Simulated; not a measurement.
# PaTe (CsCl type): from the first guess to the electronic structure, part 2 of 3

Task: find the zero-pressure cell of PaTe (CsCl type) and describe its electrons. This structure was made by substitution into a known type, so it needn't be the compound's stable form.

DFT PBEsol, scalar-relativistic, plane waves, PAW. The steps go on from the part before.

### Step 8. The same volume on a finer mesh

File input.yaml:

```yaml
crystal:
  lattice:
    - [3.6798791363, 0.0, 0.0]
    - [0.0, 3.6798791363, 0.0]
    - [0.0, 0.0, 3.6798791363]
  atoms:
    - { symbol: Pa, position: [0.0, 0.0, 0.0], spin: 0.78 }
    - { symbol: Te, position: [0.5, 0.5, 0.5] }
basis:
  ecutwfc: 420
  ecutrho_ratio: 4
kpoints:
  mp_grid: { grid: [8, 8, 8] }
hamiltonian:
  xc: pbesol
scf:
  occupations: { method: gaussian, width: 0.05 }
  lower_state_search: "off"
output:
  forces: true
  stress: true
  eigenvalues: true
  populations: true
magnetization:
  spin_polarized: true
checkpoint:
  read: start.run
  write: ck
  compress: false
  write_wavefunctions: false
  write_every: 100000
```

It reads its starting density from start.run, saved by an earlier run on this cell.

Run with:

```
dft run input.yaml --threads 4 --pin off --max-ram 4096MiB --backend cpu --events-out ev --progress --plain --runs-dir out
```

Output, shortened:

```text
Warning: checkpoint.read: spin seed differs: saved 2b67fa5c7353…, current 67799ea0d4b3…; the loaded state replaces the seed-built initial guess (but the starting_ns of a DFT+U solve that opens without the state's occupation matrices), so the run may converge into the producing seed's [...]
Warning: RAYON_NUM_THREADS=4 ignored (pool sized by the plan → 4); use --threads N
Pa: projections on atomic orbitals take those of the free atom [Xe 4f14 5d10] 5f2 6s2 6p6 6d1 7s2, of charge +0.00 (hamiltonian.pseudopotentials.projection_atoms); the dataset's partial waves leave at most 6.5e-5 of an orbital's norm unspanned inside its sphere
band count auto-derived: 24 (N_el = 29.0; filled up to band 15; 19 by the electrons, moments and atoms)
[...]
WARN: the starting moments were not kept: the SCF closed with an absolute magnetisation of 3.3e-6 μB, where they sum to 0.78 μB in size (1 site). That is at most 0.1 of that sum. Measured as dr2_m measures the in/out step, that magnetisation stands 2.6e-12 eV from none, at or under the [...]
Free energy (F): -20369.726212 eV
[...]
E sigma→0 (E₀):  -20369.724663 eV
Entropy (-TS):   -0.003097 eV (-1.548 meV/atom)
Fermi energy:    17.386422 eV
[...]
--- Forces (eV/Å), atoms counted from 1 ---
  atom   1  Pa    -0.00000000     0.00000000    -0.00000000
  atom   2  Te     0.00000000     0.00000000     0.00000000
[...]
--- Stress (GPa, compression-positive) ---
       -0.651430       0.000000       0.000000
        0.000000      -0.651430       0.000000
        0.000000       0.000000      -0.651430
  P = ⅓ Tr σ = -0.6514 GPa (-6.514 kbar)
--- Band table (eV; the first three rows and the last of 70) ---
[... band rows left out ...]
[...]
--- Löwdin populations: 2 sites ---
  site symbol       q [e]    m [muB]
     0     Pa     13.6418     0.0000
     1     Te     15.2938    -0.0000
  spilling = 0.002218 (of n_electrons = 29.000000)
```

It took 5.8 s on 4 threads of Arm Neoverse V2, shared host; peak memory 0.39 GiB.

Read off: volume 24.916 Å³/atom, pressure -0.65 GPa, a metal on this mesh, no moment left.

### Step 9. Stepping to 24.807 Å³/atom

File input.yaml:

```yaml
crystal:
  lattice:
    - [3.6745443272, 0.0, 0.0]
    - [0.0, 3.6745443272, 0.0]
    - [0.0, 0.0, 3.6745443272]
  atoms:
    - { symbol: Pa, position: [0.0, 0.0, 0.0], spin: 0.05 }
    - { symbol: Te, position: [0.5, 0.5, 0.5] }
basis:
  ecutwfc: 420
  ecutrho_ratio: 4
kpoints:
  mp_grid: { grid: [8, 8, 8] }
hamiltonian:
  xc: pbesol
scf:
  occupations: { method: gaussian, width: 0.05 }
output:
  forces: true
  stress: true
  eigenvalues: true
  populations: true
magnetization:
  spin_polarized: true
```

Run with:

```
dft run input.yaml --threads 4 --pin off --max-ram 4096MiB --backend cpu --events-out ev --progress --plain --runs-dir out
```

Output, shortened:

```text
Warning: where an SCF of this run starts from atoms to list the orders of its open shells, Pa (site 0, from 0) starts with 1.24 μB on its 5f shell, in the place of the 0.05 μB that the deck gives it: an open f shell starts with all that it can hold by Hund's first rule. To start from [...]
Warning: RAYON_NUM_THREADS=4 ignored (pool sized by the plan → 4); use --threads N
Pa: projections on atomic orbitals take those of the free atom [Xe 4f14 5d10] 5f2 6s2 6p6 6d1 7s2, of charge +0.00 (hamiltonian.pseudopotentials.projection_atoms); the dataset's partial waves leave at most 6.5e-5 of an orbital's norm unspanned inside its sphere
band count auto-derived: 24 (N_el = 29.0; filled up to band 15; 19 by the electrons, moments and atoms)
[...]
WARN: the starting moments were not kept: the SCF closed with an absolute magnetisation of 3.8e-6 μB, where they sum to 0.05 μB in size (1 site). That is at most 0.1 of that sum. Measured as dr2_m measures the in/out step, that magnetisation stands 3.0e-12 eV from none, at or under the [...]
Free energy (F): -20369.726776 eV
[...]
E sigma→0 (E₀):  -20369.725249 eV
Entropy (-TS):   -0.003053 eV (-1.527 meV/atom)
Fermi energy:    17.472245 eV
[...]
--- Forces (eV/Å), atoms counted from 1 ---
  atom   1  Pa    -0.00000000     0.00000000     0.00000000
  atom   2  Te     0.00000000     0.00000000    -0.00000000
[...]
--- Stress (GPa, compression-positive) ---
       -0.178247       0.000000       0.000000
        0.000000      -0.178247       0.000000
        0.000000       0.000000      -0.178247
  P = ⅓ Tr σ = -0.1782 GPa (-1.782 kbar)
--- Band table (eV; the first three rows and the last of 70) ---
[... band rows left out ...]
[...]
--- Löwdin populations: 2 sites ---
  site symbol       q [e]    m [muB]
     0     Pa     13.6492     0.0000
     1     Te     15.2862    -0.0000
  spilling = 0.002227 (of n_electrons = 29.000000)
```

Run time: 3.1 s. Hardware: 4 threads of Arm Neoverse V2, shared host; peak memory 0.43 GiB.

Result: volume 24.807 Å³/atom, pressure -0.18 GPa, no gap, no moment left.

### Step 10. Next volume: 24.767 Å³/atom

Changes to input.yaml since step 9:

```diff
@@ -2,5 +2,5 @@
   lattice:
-    - [3.6745443272, 0.0, 0.0]
-    - [0.0, 3.6745443272, 0.0]
-    - [0.0, 0.0, 3.6745443272]
+    - [3.6725634819, 0.0, 0.0]
+    - [0.0, 3.6725634819, 0.0]
+    - [0.0, 0.0, 3.6725634819]
   atoms:
```

Run with:

```
dft run input.yaml --threads 4 --pin off --max-ram 4096MiB --backend cpu --events-out ev --progress --plain --runs-dir out
```

Output, shortened:

```text
Warning: where an SCF of this run starts from atoms to list the orders of its open shells, Pa (site 0, from 0) starts with 1.24 μB on its 5f shell, in the place of the 0.05 μB that the deck gives it: an open f shell starts with all that it can hold by Hund's first rule. To start from [...]
Warning: RAYON_NUM_THREADS=4 ignored (pool sized by the plan → 4); use --threads N
Pa: projections on atomic orbitals take those of the free atom [Xe 4f14 5d10] 5f2 6s2 6p6 6d1 7s2, of charge +0.00 (hamiltonian.pseudopotentials.projection_atoms); the dataset's partial waves leave at most 6.5e-5 of an orbital's norm unspanned inside its sphere
band count auto-derived: 24 (N_el = 29.0; filled up to band 15; 19 by the electrons, moments and atoms)
[...]
WARN: the starting moments were not kept: the SCF closed with an absolute magnetisation of 1.3e-5 μB, where they sum to 0.05 μB in size (1 site). That is at most 0.1 of that sum. Measured as dr2_m measures the in/out step, that magnetisation stands 3.6e-11 eV from none, at or under the [...]
Free energy (F): -20369.726825 eV
[...]
E sigma→0 (E₀):  -20369.725306 eV
Entropy (-TS):   -0.003037 eV (-1.519 meV/atom)
Fermi energy:    17.504239 eV
[...]
--- Forces (eV/Å), atoms counted from 1 ---
  atom   1  Pa    -0.00000000     0.00000000    -0.00000000
  atom   2  Te     0.00000000     0.00000000     0.00000000
[...]
--- Stress (GPa, compression-positive) ---
        0.000001      -0.000000       0.000000
        0.000000       0.000001       0.000000
        0.000000       0.000000       0.000001
  P = ⅓ Tr σ = 0.0000 GPa (0.000 kbar)
--- Band table (eV; the first three rows and the last of 70) ---
[... band rows left out ...]
[...]
--- Löwdin populations: 2 sites ---
  site symbol       q [e]    m [muB]
     0     Pa     13.6520    -0.0000
     1     Te     15.2833     0.0000
  spilling = 0.002230 (of n_electrons = 29.000000)
```

Run time: 2.9 s. Hardware: 4 threads of Arm Neoverse V2, shared host; peak memory 0.43 GiB.

Result: volume 24.767 Å³/atom, pressure 0.00 GPa, a metal on this mesh, no moment left.

### Step 11. Pressure against volume so far

```csv
step,level,mesh,relaxed,volume (Å³/atom),pressure (GPa)
2,PBEsol,6×6×6,nothing,31.245,-12.84
3,PBEsol,6×6×6,nothing,29.683,-12.44
4,PBEsol,6×6×6,nothing,28.199,-10.02
5,PBEsol,6×6×6,nothing,26.789,-6.58
6,PBEsol,6×6×6,nothing,25.449,-2.15
7,PBEsol,6×6×6,nothing,24.916,-0.02
8,PBEsol,8×8×8,nothing,24.916,-0.65
9,PBEsol,8×8×8,nothing,24.807,-0.18
10,PBEsol,8×8×8,nothing,24.767,0.00
```

How the cell compares, before and after:

| cell as typed | before | after | change |
| --- | --- | --- | --- |
| a (Å) | 3.968 | 3.673 | -7.5 % |
| b (Å) | 3.968 | 3.673 | -7.5 % |
| c (Å) | 3.968 | 3.673 | -7.5 % |
| volume (Å³/atom) | 31.245 | 24.767 | -20.7 % |
| shortest distance (Å) | 3.437 | 3.181 | -7.5 % |
| space group | Pm-3m | Pm-3m | same |

(Continued in part 3 of 3.)
